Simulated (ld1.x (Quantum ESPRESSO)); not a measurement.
# Niobium: generating and testing an ultrasoft potential, part 2 of 2

Task: generate the file, and judge it by its errors in other configurations, its logarithmic derivatives, its ghosts and its cutoff.

ld1.x (Quantum ESPRESSO) 7.5; PBEsol, scalar-relativistic. Earlier steps stand in the parts before.

### Step 3. Transferability test

Input file Nb.test.in:

```
 &input
   title='Nb', zed=41., rel=1, dft='PBESOL', iswitch=2,
   config='[Kr] 4d4 4f-2 5s0.75 5p0.25'
 /
 &test
   file_pseudo='Nb.UPF', nconf=8,
   configts(1)='4d4 5s0.75 5p0.25',
   configts(2)='4d4 5s1 5p0',
   configts(3)='4d4 5s0 5p0',
   configts(4)='4d3 5s0 5p0',
   configts(5)='4d1 5s0 5p0',
   configts(6)='4d4 5s0.5 5p0',
   configts(7)='4d3 5s2 5p0',
   configts(8)='4d3 5s1 5p0'
 /
```

Command:

```sh
$ ld1.x < Nb.test.in > Nb.test.out
```

Nb.test.out, the pseudopotential blocks, each with the warnings that came before it:

```text
     ---------------------- Testing the pseudopotential ----------------------

     Nb
     scalar relativistic calculation

     atomic number is 41.00   valence charge is  5.00
     dft =PBESOL   lsd =0 sic =0 latt =0  beta=0.20 tr2=1.0E-14
     mesh =1227 r(mesh) = 100.62774 xmin = -7.00 dx = 0.01250

     n l     nl             e AE (Ry)        e PS (Ry)    De AE-PS (Ry)
     3 2     4D   1( 4.00)       -0.24656       -0.24656        0.00000
     1 0     5S   1( 0.75)       -0.31105       -0.31105        0.00000
     2 1     5P   1( 0.25)       -0.09345       -0.09345        0.00000

     eps = 2.0E-16  iter =  3

     Etot =   -7634.943046 Ry,   -3817.471523 Ha, -103878.692101 eV
     Etotps =   -19.949310 Ry,      -9.974655 Ha,    -271.424187 eV

     Ekin =       9.531065 Ry,       4.765532 Ha,     129.676742 eV
     Encl =     -21.534486 Ry,     -10.767243 Ha,    -292.991612 eV
     Ehrt =       9.090886 Ry,       4.545443 Ha,     123.687809 eV
     Ecxc =     -14.141340 Ry,      -7.070670 Ha,    -192.402732 eV
     (Ecc =     -10.000601 Ry,      -5.000301 Ha,    -136.065114 eV)
     Epseu=      -2.895435 Ry,      -1.447717 Ha,     -39.394395 eV

     ---------------------- End of pseudopotential test ----------------------

     ---------------------- Testing the pseudopotential ----------------------

     Nb
     scalar relativistic calculation

     atomic number is 41.00   valence charge is  5.00
     dft =PBESOL   lsd =0 sic =0 latt =0  beta=0.20 tr2=1.0E-14
     mesh =1227 r(mesh) = 100.62774 xmin = -7.00 dx = 0.01250

     n l     nl             e AE (Ry)        e PS (Ry)    De AE-PS (Ry)
     3 2     4D   1( 4.00)       -0.22458       -0.22455       -0.00003
     1 0     5S   1( 1.00)       -0.29496       -0.29485       -0.00010
     2 1     5P   1( 0.00)       -0.07976       -0.07974       -0.00002

     eps = 7.4E-15  iter =  8

     Etot =   -7634.997112 Ry,   -3817.498556 Ha, -103879.427706 eV
     Etotps =   -20.003373 Ry,     -10.001687 Ha,    -272.159757 eV
     dEtot_ae =      -0.054066 Ry
     dEtot_ps =      -0.054063 Ry,   Delta E=      -0.000003 Ry

     Ekin =       9.440560 Ry,       4.720280 Ha,     128.445365 eV
     Encl =     -21.662169 Ry,     -10.831084 Ha,    -294.728818 eV
     Ehrt =       9.204068 Ry,       4.602034 Ha,     125.227726 eV
     Ecxc =     -14.162345 Ry,      -7.081172 Ha,    -192.688515 eV
     (Ecc =     -10.000601 Ry,      -5.000301 Ha,    -136.065114 eV)
     Epseu=      -2.823488 Ry,      -1.411744 Ha,     -38.415515 eV

     ---------------------- End of pseudopotential test ----------------------

     ---------------------- Testing the pseudopotential ----------------------

     Nb
     scalar relativistic calculation

     atomic number is 41.00   valence charge is  5.00
     dft =PBESOL   lsd =0 sic =0 latt =0  beta=0.20 tr2=1.0E-14
     mesh =1227 r(mesh) = 100.62774 xmin = -7.00 dx = 0.01250

     n l     nl             e AE (Ry)        e PS (Ry)    De AE-PS (Ry)
     3 2     4D   1( 4.00)       -0.68389       -0.68216       -0.00173
     1 0     5S   1( 0.00)       -0.69013       -0.69221        0.00208
     2 1     5P   1( 0.00)       -0.41601       -0.41776        0.00175

     eps = 5.3E-17  iter =  8

     Etot =   -7634.508194 Ry,   -3817.254097 Ha, -103872.775634 eV
     Etotps =   -19.513505 Ry,      -9.756753 Ha,    -265.494766 eV
     dEtot_ae =       0.434852 Ry
     dEtot_ps =       0.435804 Ry,   Delta E=      -0.000952 Ry

     Ekin =       9.879062 Ry,       4.939531 Ha,     134.411484 eV
     Encl =     -19.258180 Ry,      -9.629090 Ha,    -262.020892 eV
     Ehrt =       7.074094 Ry,       3.537047 Ha,      96.247955 eV
     Ecxc =     -13.933251 Ry,      -6.966625 Ha,    -189.571537 eV
     (Ecc =     -10.000601 Ry,      -5.000301 Ha,    -136.065114 eV)
     Epseu=      -3.275230 Ry,      -1.637615 Ha,     -44.561775 eV

     ---------------------- End of pseudopotential test ----------------------

     ---------------------- Testing the pseudopotential ----------------------

     Nb
     scalar relativistic calculation

     atomic number is 41.00   valence charge is  5.00
     dft =PBESOL   lsd =0 sic =0 latt =0  beta=0.20 tr2=1.0E-14
     mesh =1227 r(mesh) = 100.62774 xmin = -7.00 dx = 0.01250

     n l     nl             e AE (Ry)        e PS (Ry)    De AE-PS (Ry)
     3 2     4D   1( 3.00)       -1.40228       -1.41478        0.01249  !
     1 0     5S   1( 0.00)       -1.23580       -1.23926        0.00346
     2 1     5P   1( 0.00)       -0.88659       -0.88989        0.00330

     eps = 1.3E-17  iter =  7

     Etot =   -7633.477140 Ry,   -3816.738570 Ha, -103858.747435 eV
     Etotps =   -18.478936 Ry,      -9.239468 Ha,    -251.418737 eV
     dEtot_ae =       1.465906 Ry
     dEtot_ps =       1.470373 Ry,   Delta E=      -0.004468 Ry

     Ekin =       8.415853 Ry,       4.207926 Ha,     114.503512 eV
     Encl =     -15.262680 Ry,      -7.631340 Ha,    -207.659343 eV
     Ehrt =       4.413134 Ry,       2.206567 Ha,      60.043743 eV
     Ecxc =     -13.232511 Ry,      -6.616255 Ha,    -180.037477 eV
     (Ecc =     -10.000601 Ry,      -5.000301 Ha,    -136.065114 eV)
     Epseu=      -2.812732 Ry,      -1.406366 Ha,     -38.269171 eV

     ---------------------- End of pseudopotential test ----------------------

     Warning: n=2, l=1 expected 0 nodes, found 1
     Warning: n=3, l=2 expected 0 nodes, found 1
     ---------------------- Testing the pseudopotential ----------------------

     Nb
     scalar relativistic calculation

     atomic number is 41.00   valence charge is  5.00
     dft =PBESOL   lsd =0 sic =0 latt =0  beta=0.20 tr2=1.0E-14
     mesh =1227 r(mesh) = 100.62774 xmin = -7.00 dx = 0.01250

     n l     nl             e AE (Ry)        e PS (Ry)    De AE-PS (Ry)
     3 2     4D   1( 1.00)       -3.18815       -3.30030        0.11214  !
     1 0     5S   1( 0.00)       -2.56199       -2.59760        0.03561  !
     2 1     5P   1( 0.00)       -2.07588       -2.33588        0.26000  !

     eps = 2.7E-16  iter =  5

     Etot =   -7628.952190 Ry,   -3814.476095 Ha, -103797.182353 eV
     Etotps =   -13.844556 Ry,      -6.922278 Ha,    -188.364787 eV
     dEtot_ae =       5.990856 Ry
     dEtot_ps =       6.104753 Ry,   Delta E=      -0.113897 Ry

     Ekin =       3.358037 Ry,       1.679018 Ha,      45.688416 eV
     Encl =      -5.455202 Ry,      -2.727601 Ha,     -74.221803 eV
     Ehrt =       0.567019 Ry,       0.283510 Ha,       7.714691 eV
     Ecxc =     -11.216560 Ry,      -5.608280 Ha,    -152.609070 eV
     (Ecc =     -10.000601 Ry,      -5.000301 Ha,    -136.065114 eV)
     Epseu=      -1.097851 Ry,      -0.548925 Ha,     -14.937021 eV

     ---------------------- End of pseudopotential test ----------------------

     ---------------------- Testing the pseudopotential ----------------------

     Nb
     scalar relativistic calculation

     atomic number is 41.00   valence charge is  5.00
     dft =PBESOL   lsd =0 sic =0 latt =0  beta=0.20 tr2=1.0E-14
     mesh =1227 r(mesh) = 100.62774 xmin = -7.00 dx = 0.01250

     n l     nl             e AE (Ry)        e PS (Ry)    De AE-PS (Ry)
     3 2     4D   1( 4.00)       -0.44451       -0.44362       -0.00089
     1 0     5S   1( 0.50)       -0.48729       -0.48807        0.00078
     2 1     5P   1( 0.00)       -0.24146       -0.24215        0.00068

     eps = 2.9E-15  iter =  7

     Etot =   -7634.802119 Ry,   -3817.401059 Ha, -103876.774681 eV
     Etotps =   -19.808180 Ry,      -9.904090 Ha,    -269.504012 eV
     dEtot_ae =       0.140928 Ry
     dEtot_ps =       0.141130 Ry,   Delta E=      -0.000203 Ry

     Ekin =       9.660405 Ry,       4.830202 Ha,     131.436502 eV
     Encl =     -20.520157 Ry,     -10.260079 Ha,    -279.190960 eV
     Ehrt =       8.131273 Ry,       4.065637 Ha,     110.631611 eV
     Ecxc =     -14.050091 Ry,      -7.025045 Ha,    -191.161220 eV
     (Ecc =     -10.000601 Ry,      -5.000301 Ha,    -136.065114 eV)
     Epseu=      -3.029610 Ry,      -1.514805 Ha,     -41.219946 eV

     ---------------------- End of pseudopotential test ----------------------

     ---------------------- Testing the pseudopotential ----------------------

     Nb
     scalar relativistic calculation

     atomic number is 41.00   valence charge is  5.00
     dft =PBESOL   lsd =0 sic =0 latt =0  beta=0.20 tr2=1.0E-14
     mesh =1227 r(mesh) = 100.62774 xmin = -7.00 dx = 0.01250

     n l     nl             e AE (Ry)        e PS (Ry)    De AE-PS (Ry)
     3 2     4D   1( 3.00)       -0.34158       -0.35080        0.00922  !
     1 0     5S   1( 2.00)       -0.34652       -0.34454       -0.00199
     2 1     5P   1( 0.00)       -0.10607       -0.10367       -0.00241

     eps = 1.4E-15  iter =  9

     Etot =   -7635.036365 Ry,   -3817.518183 Ha, -103879.961767 eV
     Etotps =   -20.037839 Ry,     -10.018919 Ha,    -272.628684 eV
     dEtot_ae =      -0.093319 Ry
     dEtot_ps =      -0.088529 Ry,   Delta E=      -0.004790 Ry

     Ekin =       8.021705 Ry,       4.010852 Ha,     109.140856 eV
     Encl =     -20.864364 Ry,     -10.432182 Ha,    -283.874131 eV
     Ehrt =       8.694764 Ry,       4.347382 Ha,     118.298290 eV
     Ecxc =     -13.886806 Ry,      -6.943403 Ha,    -188.939627 eV
     (Ecc =     -10.000601 Ry,      -5.000301 Ha,    -136.065114 eV)
     Epseu=      -2.003137 Ry,      -1.001569 Ha,     -27.254072 eV

     ---------------------- End of pseudopotential test ----------------------

     ---------------------- Testing the pseudopotential ----------------------

     Nb
     scalar relativistic calculation

     atomic number is 41.00   valence charge is  5.00
     dft =PBESOL   lsd =0 sic =0 latt =0  beta=0.20 tr2=1.0E-14
     mesh =1227 r(mesh) = 100.62774 xmin = -7.00 dx = 0.01250

     n l     nl             e AE (Ry)        e PS (Ry)    De AE-PS (Ry)
     3 2     4D   1( 3.00)       -0.83966       -0.84922        0.00956  !
     1 0     5S   1( 1.00)       -0.77431       -0.77354       -0.00077
     2 1     5P   1( 0.00)       -0.47711       -0.47488       -0.00223

     eps = 1.9E-15  iter = 12

     Etot =   -7634.479805 Ry,   -3817.239903 Ha, -103872.389382 eV
     Etotps =   -19.482714 Ry,      -9.741357 Ha,    -265.075828 eV
     dEtot_ae =       0.463241 Ry
     dEtot_ps =       0.466596 Ry,   Delta E=      -0.003355 Ry

     Ekin =       8.237708 Ry,       4.118854 Ha,     112.079724 eV
     Encl =     -18.263805 Ry,      -9.131903 Ha,    -248.491726 eV
     Ehrt =       6.446018 Ry,       3.223009 Ha,      87.702540 eV
     Ecxc =     -13.567884 Ry,      -6.783942 Ha,    -184.600464 eV
     (Ecc =     -10.000601 Ry,      -5.000301 Ha,    -136.065114 eV)
     Epseu=      -2.334751 Ry,      -1.167375 Ha,     -31.765902 eV

     ---------------------- End of pseudopotential test ----------------------
```

Energies count from the reference configuration 4d4 5s0.75 5p0.25; the error is all-electron less pseudo. A star marks tests that logged a warning. The frozen-core shift comes from a second all-electron run, not shown, with the core orbitals held at their reference shape; it is that run's ΔE less the relaxed one.

```csv
valence configuration,charge,ΔE all-electron (eV),error AE − PS (meV),frozen-core shift (meV)
4d4 5s1 5p0,0,-0.736,0.0,-0.1
4d4 5s0 5p0,+1,5.916,-13,+3.9
4d3 5s0 5p0,+2,19.945,-61,+80
4d1 5s0 5p0 *,+4,81.510,-1550,+1812
4d4 5s0.5 5p0,+0.5,1.917,-2.8,+1.1
4d3 5s2 5p0,0,-1.270,-65,+37
4d3 5s1 5p0,+1,6.303,-46,+42
```

### Step 4. Does it scatter like the atom?

Taken from the files of the generation run. The phase is arctan(r·u′/u) with u = r·R, unwrapped, with energies in Ry. A pole is an energy at which the radial function vanishes at the test radius. The pseudo phase is shifted by a multiple of π to meet the all-electron one at the reference energy. Levels narrower than the energy grid can be missing from the poles. Left out: f, where the overlap operator is not positive , so their phases aren't trusted. The last column is the largest difference on the grid between −1 and +1 Ry.

| channel | radius (bohr) | reference (Ry) | poles AE | poles PS | window around the reference with phases within 0.05 rad (Ry) | largest difference near zero (rad) |
| --- | --- | --- | --- | --- | --- | --- |
| s | 5.17 | -0.31 | -0.15, 1.67, 4.54 | -0.15, 1.67, 4.67 | below 2.8 | 0.020 |
| p | 5.17 | -0.09 | 0.26, 2.18 | 0.26, 1.75, 3.16 | below 0.9 | 0.043 |
| d | 5.17 | -0.25 | -0.22, 1.07, 3.22 | -0.22, 1.07, 3.24 | below 4.4 | 0.000 |

Phases (rad) along the scan:

```csv
E (Ry),p AE,p PS,s AE,s PS
-2.00,1.427,1.428,1.424,1.424
-1.52,1.403,1.404,1.397,1.397
-1.04,1.360,1.361,1.343,1.343
-0.56,1.245,1.246,1.103,1.103
-0.08,-0.689,-0.689,-1.638,-1.638
0.40,-1.654,-1.652,-2.031,-2.034
0.88,-2.043,-2.086,-4.309,-4.313
1.36,-4.379,-4.505,-4.643,-4.644
1.84,-4.646,-4.747,-4.743,-4.743
2.32,-4.734,-6.198,-4.841,-4.837
2.80,-4.816,-7.781,-5.209,-5.146
3.28,-5.053,-7.872,-7.552,-7.491
3.76,-7.451,-7.953,-7.763,-7.748
4.24,-7.748,-8.247,-7.827,-7.817
4.72,-7.818,-10.727,-7.869,-7.858
```

### Step 5. Cutoff and ghost test in a Bessel basis

A separate test, outside the generator: the pseudo-atom's Hamiltonian at the reference potential is diagonalised in spherical Bessel functions j_l(qr) that vanish at 20 bohr, with q² up to the cutoff.

No cutoffs are read. The overlap operator is not positive in f (lowest eigenvalue -1.549), so the test is not defined there. The ghost test is not conclusive.

### Step 6. Summary of results

This closing draws on all 2 parts.

| quantity | value |
| --- | --- |
| cutoffs | not determined |
| bound ghosts | not determined |
| largest test error (AE − PS) | -1550 meV, for 4d1 5s0 5p0 (this test logged a warning) |
| largest phase difference near zero energy, channels read | 0.043 rad |
| lowest eigenvalue of the overlap (Bessel basis) | -1.549 (f) |

What this shows: The overlap operator is not positive definite in f, so a plane-wave run would break down once the basis is large enough. By total energies transferability is poor: the largest error is 1550 meV on 81.5 eV, for 4d1 5s0 5p0. That test lies far up in energy; among those under 40 eV, nearer to bonding, the largest error is 65 meV. Freezing the core accounts for most of it. No cutoffs are read. Ghosts could not be judged. Of the channels read, p scatters worst near zero energy, by up to 0.04 rad. All of this concerns the isolated atom, not yet a solid.

Cost: the calculation behind this took 2.6 s on one thread of Arm Neoverse V1. The machine was shared, so the time is rough.
